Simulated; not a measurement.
# Ti: one candidate structure, part 2 of 3

Aim: relax Ti from this start, trigonal selenium type (P3_121, No. 152), and see where it ends.

DFT PBE, scalar-relativistic, plane waves, PAW.

## 4. Coarse relaxation

Contents of input.yaml:

```yaml
crystal:
  lattice:
    - [2.3232895986, 1.3413518752, 0.9251503098]
    - [-2.3232895986, 1.3413518752, 0.9251503098]
    - [0.0, -2.6827037504, 0.9251503098]
  atoms:
    - { symbol: Ti, position: [0.5, 0.5, 0.5] }
basis:
  ecutwfc: 420
kpoints:
  mp_grid: { grid: [9, 9, 9] }
hamiltonian:
  xc: pbe
scf:
  occupations: { method: gaussian, width: 0.1 }
  lower_state_search: "off"
output:
  forces: true
  stress: true
  eigenvalues: true
relax:
  adjacent_minimum: "off"
  f_tol: 0.04
  max_steps: 70
  cell: { stress_tol: 0.4 }
```

The program printed:

```text
Warning: RAYON_NUM_THREADS=1 ignored (pool sized by the plan → 1); use --threads N
Engine: dft, x86_64-unknown-linux-gnu
Pseudopotentials: kind: paw
Pseudopotential: Ti, paw, valence charge 12, recommended cutoff 420 eV (normal), Ti.paw
Functional definition: PBE
  parameter kappa = 0.804
  parameter beta = 0.06672455060314922
  exchange = pbe_x(kappa = kappa, mu = beta*pi^2/3)
  correlation = pbe_c(beta = beta)
Crystal: 1 atoms, lattice volume = 17.299 Å³
Basis set: ecut = 420 eV, 333 PW (Γ), exchange–correlation on 40×40×40 points (8 copies of the dense FFT grid, shifted against one another)
Bands: 10, of which v1, the nominal top of the filled ones, is band 6 counted from 1 (5 counted from 0)
Symmetry: 12 space group operations
Space group: R-3m (ITA 166), of the structure as read, at distance tolerance 2.6e-5 Å
k-points: 85 of 729
Non-local potential: Ti, projectors of the file, l = 0: 3, l = 1: 2, l = 2: 3, l = 3: 1
PAW form: soft (Blöchl's): semilocal exchange-correlation on the pseudo side does not see the compensation charge
PAW one-centre angular grid: Ti, 590 points (default); XC on 64 Gauss nodes
Initial density: superposition of atomic densities (neutral atoms: chi_scale 0, normalization atom), corrected by the library's trained network
Initial wavefunctions: pseudopotential atomic-orbital guess
Functional: x = pbe(κ = 0.804, μ = 0.2195149727645171), c = pbe(β = 0.06672455060314922)
SCF iter   1: F=—  HF=-2499.554915 eV  |F-HF|=—  |Δ(HF+E_count)|=         —  Δρ=2.61e-3  dr2=1.14e-3  ethr=1.77e-3  ⟨swp⟩=4.4  Hψ=4490  notcnv=0
preconditioner: auto → none  [metal: Δε(μ)=0.007 eV  Ē_g=4.136 eV  σ=0.100 eV  W_gap=0.04  n_scr=0 (ndim 8)  ℏωp=17.9 eV  f_vac=0.000  D(μ)=3.08/eV (n_scr^D=54)]
SCF iter   2: F=—  HF=-2499.554566 eV  |F-HF|=—  |Δ(HF+E_count)|=   3.50e-4  Δρ=1.28e-3  dr2=1.43e-4  ethr=9.52e-6  ⟨swp⟩=1.9  Hψ=1957  notcnv=0
SCF iter   3: F=—  HF=-2499.554543 eV  |F-HF|=—  |Δ(HF+E_count)|=   2.23e-5  Δρ=5.22e-4  dr2=1.84e-5  ethr=1.19e-6  ⟨swp⟩=2.3  Hψ=1296  notcnv=0
SCF iter   4: F=—  HF=-2499.554559 eV  |F-HF|=—  |Δ(HF+E_count)|=   1.57e-5  Δρ=1.03e-4  dr2=7.99e-7  ethr=1.53e-7  ⟨swp⟩=2.0  Hψ=1020  notcnv=0
iter 5 did not close the SCF: its close was put off for the readings that it lacked (scf_convergence_deferred on its scf_iter line)
SCF iter   5: F=-2499.554560 eV  HF=-2499.554560 eV  |F-HF|=2.41e-8  |Δ(HF+E_count)|=   6.87e-7  Δρ=1.67e-5  dr2=1.45e-8  ethr=6.66e-9  ⟨swp⟩=2.0  Hψ=986  notcnv=0
SCF iter   6: F=-2499.554560 eV  HF=-2499.554560 eV  |F-HF|=6.58e-10  |Δ(HF+E_count)|=   2.77e-8  Δρ=2.60e-6  dr2=1.20e-9  ethr=1.21e-10  ⟨swp⟩=2.2  Hψ=2725  notcnv=0
SCF 1 converged in 6 iterations: F = -2499.554560 eV  dr2 = 1.20e-9
relax step   1: F+E_penalty+E_count = -2499.55455970 eV  Δ(F+E_penalty+E_count) = +0.000e0 eV  max|allowed force component| = 0.000e0 eV/Å  Δτ_max = 0.0000 Å  P = -0.264 GPa  Ω = 17.299 Å³  (6 SCF iters, dr2 threshold 1.00e-7 eV, accepted)
Crystal: 1 atoms, lattice volume = 17.204 Å³
Basis set: ecut = 420 eV, 321 PW (Γ), exchange–correlation on 40×40×40 points (8 copies of the dense FFT grid, shifted against one another)
Initial density: handed on by an earlier stage of this run
Initial wavefunctions: those handed on with the density
iter 1 solved again at ethr=1.45e-6 eV; its pass at ethr=3.10e-3 eV (dr2=1.75e-4 eV) is discarded
SCF iter   1: F=—  HF=-2499.555597 eV  |F-HF|=—  |Δ(HF+E_count)|=         —  Δρ=1.18e-3  dr2=1.68e-4  ethr=1.45e-6  ⟨swp⟩=1.5  Hψ=5734  notcnv=0
preconditioner: auto → none  [metal: Δε(μ)=0.002 eV  Ē_g=4.171 eV  σ=0.100 eV  W_gap=0.01  n_scr=0 (ndim 8)  ℏωp=17.9 eV  f_vac=0.000  D(μ)=3.07/eV (n_scr^D=54)]
SCF iter   2: F=—  HF=-2499.555549 eV  |F-HF|=—  |Δ(HF+E_count)|=   4.87e-5  Δρ=2.91e-4  dr2=5.92e-6  ethr=1.40e-6  ⟨swp⟩=2.1  Hψ=1136  notcnv=0
SCF iter   3: F=—  HF=-2499.555549 eV  |F-HF|=—  |Δ(HF+E_count)|=   1.74e-7  Δρ=1.19e-4  dr2=9.71e-7  ethr=4.94e-8  ⟨swp⟩=2.8  Hψ=1388  notcnv=0
SCF iter   4: F=—  HF=-2499.555549 eV  |F-HF|=—  |Δ(HF+E_count)|=   9.89e-8  Δρ=5.14e-5  dr2=1.37e-7  ethr=8.09e-9  ⟨swp⟩=2.6  Hψ=1280  notcnv=0
SCF iter   5: F=-2499.555549 eV  HF=-2499.555549 eV  |F-HF|=1.21e-10  |Δ(HF+E_count)|=   5.93e-8  Δρ=3.88e-6  dr2=1.18e-9  ethr=8.33e-10  ⟨swp⟩=4.7  Hψ=3697  notcnv=0
SCF 2 converged in 5 iterations: F = -2499.555549 eV  dr2 = 1.18e-9
relax step   2: F+E_penalty+E_count = -2499.55554899 eV  Δ(F+E_penalty+E_count) = -9.893e-4 eV  max|allowed force component| = 0.000e0 eV/Å  Δτ_max = 0.0000 Å  P = +0.354 GPa  Ω = 17.204 Å³  energy of the carried Pulay correction = +8.793e-6 eV  (5 SCF iters, dr2 threshold 1.00e-7 eV, accepted)
Crystal: 1 atoms, lattice volume = 17.359 Å³
iter 1 solved again at ethr=8.13e-6 eV; its pass at ethr=3.10e-3 eV (dr2=9.76e-4 eV) is discarded
SCF iter   1: F=—  HF=-2499.555514 eV  |F-HF|=—  |Δ(HF+E_count)|=         —  Δρ=2.87e-3  dr2=9.54e-4  ethr=8.13e-6  ⟨swp⟩=2.0  Hψ=6281  notcnv=0
preconditioner: auto → none  [metal: Δε(μ)=0.017 eV  Ē_g=4.129 eV  σ=0.100 eV  W_gap=0.10  n_scr=0 (ndim 8)  ℏωp=17.8 eV  f_vac=0.000  D(μ)=3.07/eV (n_scr^D=54)]
SCF iter   2: F=—  HF=-2499.555232 eV  |F-HF|=—  |Δ(HF+E_count)|=   2.82e-4  Δρ=7.51e-4  dr2=3.94e-5  ethr=7.95e-6  ⟨swp⟩=1.4  Hψ=921  notcnv=0
SCF iter   3: F=—  HF=-2499.555236 eV  |F-HF|=—  |Δ(HF+E_count)|=   3.34e-6  Δρ=2.73e-4  dr2=3.95e-6  ethr=3.28e-7  ⟨swp⟩=2.1  Hψ=1100  notcnv=0
SCF iter   4: F=—  HF=-2499.555237 eV  |F-HF|=—  |Δ(HF+E_count)|=   1.07e-6  Δρ=1.14e-4  dr2=1.12e-6  ethr=3.29e-8  ⟨swp⟩=2.6  Hψ=1368  notcnv=0
SCF iter   5: F=-2499.555237 eV  HF=-2499.555237 eV  |F-HF|=5.84e-10  |Δ(HF+E_count)|=   3.23e-8  Δρ=9.64e-6  dr2=6.22e-9  ethr=8.33e-10  ⟨swp⟩=2.8  Hψ=3235  notcnv=0
SCF 3 converged in 5 iterations: F = -2499.555237 eV  dr2 = 6.22e-9
relax step   3: F+E_penalty+E_count = -2499.55523677 eV  Δ(F+E_penalty+E_count) = +3.122e-4 eV  max|allowed force component| = 0.000e0 eV/Å  Δτ_max = 0.0000 Å  P = -0.603 GPa  Ω = 17.359 Å³  energy of the carried Pulay correction = -6.134e-6 eV  (5 SCF iters, dr2 threshold 1.00e-7 eV, rejected (line search))
Crystal: 1 atoms, lattice volume = 17.265 Å³
iter 1 solved again at ethr=2.18e-6 eV; its pass at ethr=3.10e-3 eV (dr2=2.61e-4 eV) is discarded
SCF iter   1: F=—  HF=-2499.556247 eV  |F-HF|=—  |Δ(HF+E_count)|=         —  Δρ=1.59e-3  dr2=2.91e-4  ethr=2.18e-6  ⟨swp⟩=2.0  Hψ=5827  notcnv=0
preconditioner: auto → none  [metal: Δε(μ)=0.003 eV  Ē_g=4.154 eV  σ=0.100 eV  W_gap=0.02  n_scr=0 (ndim 8)  ℏωp=17.9 eV  f_vac=0.000  D(μ)=3.06/eV (n_scr^D=54)]
SCF iter   2: F=—  HF=-2499.556161 eV  |F-HF|=—  |Δ(HF+E_count)|=   8.55e-5  Δρ=3.96e-4  dr2=1.01e-5  ethr=2.18e-6  ⟨swp⟩=1.9  Hψ=1100  notcnv=0
SCF iter   3: F=—  HF=-2499.556162 eV  |F-HF|=—  |Δ(HF+E_count)|=   9.81e-7  Δρ=1.48e-4  dr2=1.14e-6  ethr=8.43e-8  ⟨swp⟩=2.3  Hψ=1146  notcnv=0
SCF iter   4: F=—  HF=-2499.556162 eV  |F-HF|=—  |Δ(HF+E_count)|=   3.05e-7  Δρ=6.10e-5  dr2=3.22e-7  ethr=9.49e-9  ⟨swp⟩=2.8  Hψ=1404  notcnv=0
SCF iter   5: F=—  HF=-2499.556162 eV  |F-HF|=—  |Δ(HF+E_count)|=   2.11e-8  Δρ=5.27e-6  dr2=2.09e-9  ethr=2.68e-9  ⟨swp⟩=2.9  Hψ=1382  notcnv=0
SCF iter   6: F=-2499.556162 eV  HF=-2499.556162 eV  |F-HF|=9.09e-13  |Δ(HF+E_count)|=  3.13e-10  Δρ=3.08e-7  dr2=4.81e-12  ethr=5.33e-12  ⟨swp⟩=3.9  Hψ=2502  notcnv=0
the search or the solves at the SCF's close seem to have found levels that the self-consistency loop had missed (the run counts 1). By its estimate they hold under 1e-12 electrons; where the run keeps them, the occupations were computed again with them
SCF 4 converged in 6 iterations: F = -2499.556162 eV  dr2 = 4.81e-12
relax step   4: F+E_penalty+E_count = -2499.55616173 eV  Δ(F+E_penalty+E_count) = -6.127e-4 eV  max|allowed force component| = 0.000e0 eV/Å  Δτ_max = 0.0000 Å  P = -0.005 GPa  Ω = 17.265 Å³  energy of the carried Pulay correction = +2.907e-6 eV  (6 SCF iters, accepted)
Initial wavefunctions: pseudopotential atomic-orbital guess (no wavefunctions were taken with the density)
iter 1 solved again at ethr=3.68e-8 eV; its pass at ethr=3.10e-3 eV (dr2=4.42e-6 eV) is discarded
SCF iter   1: F=—  HF=-2499.556144 eV  |F-HF|=—  |Δ(HF+E_count)|=         —  Δρ=1.62e-4  dr2=9.79e-8  ethr=3.68e-8  ⟨swp⟩=2.0  Hψ=6362  notcnv=0
preconditioner: auto → none  [metal: Δε(μ)=0.051 eV  Ē_g=4.152 eV  σ=0.100 eV  W_gap=0.27  n_scr=0 (ndim 8)  ℏωp=17.9 eV  f_vac=0.000  D(μ)=3.06/eV (n_scr^D=54)]
SCF iter   2: F=—  HF=-2499.556153 eV  |F-HF|=—  |Δ(HF+E_count)|=   9.09e-6  Δρ=8.09e-5  dr2=2.43e-8  ethr=8.16e-10  ⟨swp⟩=1.0  Hψ=851  notcnv=0
SCF iter   3: F=—  HF=-2499.556156 eV  |F-HF|=—  |Δ(HF+E_count)|=   2.51e-6  Δρ=3.40e-6  dr2=1.36e-9  ethr=2.03e-10  ⟨swp⟩=1.4  Hψ=924  notcnv=0
SCF iter   4: F=-2499.556156 eV  HF=-2499.556156 eV  |F-HF|=2.09e-11  |Δ(HF+E_count)|=  4.76e-10  Δρ=4.48e-7  dr2=1.05e-11  ethr=5.33e-12  ⟨swp⟩=3.8  Hψ=2400  notcnv=0
SCF 5 converged in 4 iterations: F = -2499.556156 eV  dr2 = 1.05e-11
relax step   5: F+E_penalty+E_count = -2499.55615582 eV  Δ(F+E_penalty+E_count) = +5.911e-6 eV  max|allowed force component| = 0.000e0 eV/Å  Δτ_max = 0.0000 Å  P = -0.004 GPa  Ω = 17.265 Å³  stress off target by 7.20e-2 GPa  SCF on the basis re-selected at this cell (its energy is not comparable with the rows above)  (4 SCF iters)
basis re-selected at this cell: Δ(F+E_penalty+E_count) = +5.911e-6 eV, ΔP = +0.001 GPa vs the last step (what re-selecting the basis moved, of the pressure what is left beyond the Pulay correction that the steps carried, after the strain that the cell walked since its last selection, with what the two solves' SCF thresholds leave and, on support functions, any second-order correction that the steps lacked; it is no measure of the basis error at this ecutwfc). This SCF's stress stands 7.20e-2 GPa from its target on what of the cell is left free (relax.cell.stress_tol is 4.00e-1 GPa) and its largest allowed force component is 0.00e0 eV/Å (relax.f_tol is 4.00e-2 eV/Å): within both
SCF converged after 4 iterations
Free energy (F): -2499.556156 eV
Harris-Foulkes:  -2499.556156 eV  (|F-HF|=2.09e-11)
Internal energy: -2499.540855 eV  (E = F + TS)
E sigma→0 (E₀):  -2499.548505 eV
Entropy (-TS):   -0.015301 eV (-15.301 meV/atom)
Fermi energy:    13.243698 eV
--- Per-component energies (eV) ---
  E_band       = -155.421849
  E_kinetic    = 272.826907
  E_local      = -810.208975  (includes V_loc(G=0)·N_el)
  E_nonlocal   = 8.435289
  E_hartree    = 333.355772
  E_xc         = -97.463502
  E_vxc        = -121.936940  (∫ρ·V_xc dr)
  E_paw        = -1047.808509  (= ΣΔE_a)
  E_vpaw       = -171.249897  (= ΣTr[D̂ρ^β])
  E_aug_tail   = 0.000120  (compensation charges beyond the density's cutoff)
  E_ewald      = -1158.677956
  E_smearing   = -0.015301  (= −TS)
  E_closure    = 0.000000  (closes the sum)
  Σ components = -2499.556156   (vs F -2499.556156, Δ=0.00e0)
--- Forces (eV/Å), atoms counted from 1 ---
  atom   1  Ti     0.00000000     0.00000000     0.00000000
  max |Σ_I F_I| component: 0.00e0 eV/Å
--- Stress (GPa, compression-positive) ---
       -0.042123      -0.000000       0.000000
       -0.000000      -0.042123      -0.000000
        0.000000      -0.000000       0.071971
  P = ⅓ Tr σ = -0.0041 GPa (-0.041 kbar)
--- Band table (eV; the first three rows and the last of 85) ---
  k-point 0: bands = ["-43.2489", "-19.1145", "-19.1145", "-19.1121", "7.2789", "14.2123", "14.2261", "14.2261", "15.9977", "15.9977"]
  k-point 1: bands = ["-43.2332", "-19.1968", "-19.1395", "-19.1150", "7.6972", "14.0380", "14.1524", "14.5239", "15.8036", "16.0107"]
  k-point 2: bands = ["-43.1930", "-19.4053", "-19.2046", "-19.1162", "8.8210", "13.5945", "13.7965", "15.3709", "15.6750", "16.0727"]
  k-point 84: bands = ["-43.0239", "-19.5871", "-19.5721", "-19.5705", "11.1970", "11.2136", "16.7988", "16.8058", "17.0816", "20.8438"]
--- Relaxed structure (4 steps of the walk, 3 accepted, 1 SCFs on fresh bases) ---
  F+E_penalty+E_count = -2499.55615582 eV   max|allowed force component| = 0.000e0 eV/Å   (the final SCF, on the basis selected at the relaxed cell)
  cell:  # Å, volume = 17.2649 Å³
    - [2.303668613237517, 1.3300236939763723, 0.939146665983618]
    - [-2.303668613237517, 1.3300236939763723, 0.939146665983618]
    - [1.557962457608097e-18, -2.6600473879527446, 0.9391466659836178]
  atoms:
    - { symbol: Ti, position: [0.5, 0.5, 0.5] }
```

It took 7 s on 1 thread of an x86-64 CPU, shared host; peak memory 0.43 GiB.

The steps of the relaxation:

```csv
step,E - E(step 1) (eV/cell),largest force component (eV/Å),pressure (GPa),volume (Å³)
1,0.0000,0.0000,-0.26,17.30
2,-0.0010,0.0000,0.35,17.20
3,-0.0007,0.0000,-0.60,17.36
4,-0.0016,0.0000,-0.01,17.26
5,-0.0016,0.0000,0.00,17.26
```

Step 1 is the start. Step 5 repeats the geometry before it on a plane-wave basis chosen anew for that cell, so its energy need not be comparable with the rows above. The walk judges its steps with a correction for the finite basis (Pulay term) that this column leaves out, so accepted steps can climb here and lower ones be refused.

Lengths and angles in the start's conventional setting:

|  | before | after | change |
| --- | --- | --- | --- |
| a (Å) | 4.647 | 4.607 | -0.8 % |
| b (Å) | 4.647 | 4.607 | -0.8 % |
| c (Å) | 2.775 | 2.817 | +1.5 % |
| volume (Å³/atom) | 17.30 | 17.26 | -0.2 % |
| shortest distance (Å) | 2.775 | 2.817 | +1.5 % |
| space group (0.01 Å) | R-3m | Im-3m | changed |

Forces and stress were held to the start's 12 operations: a distortion of lower symmetry was not tested.

(Continued in part 3 of 3.)
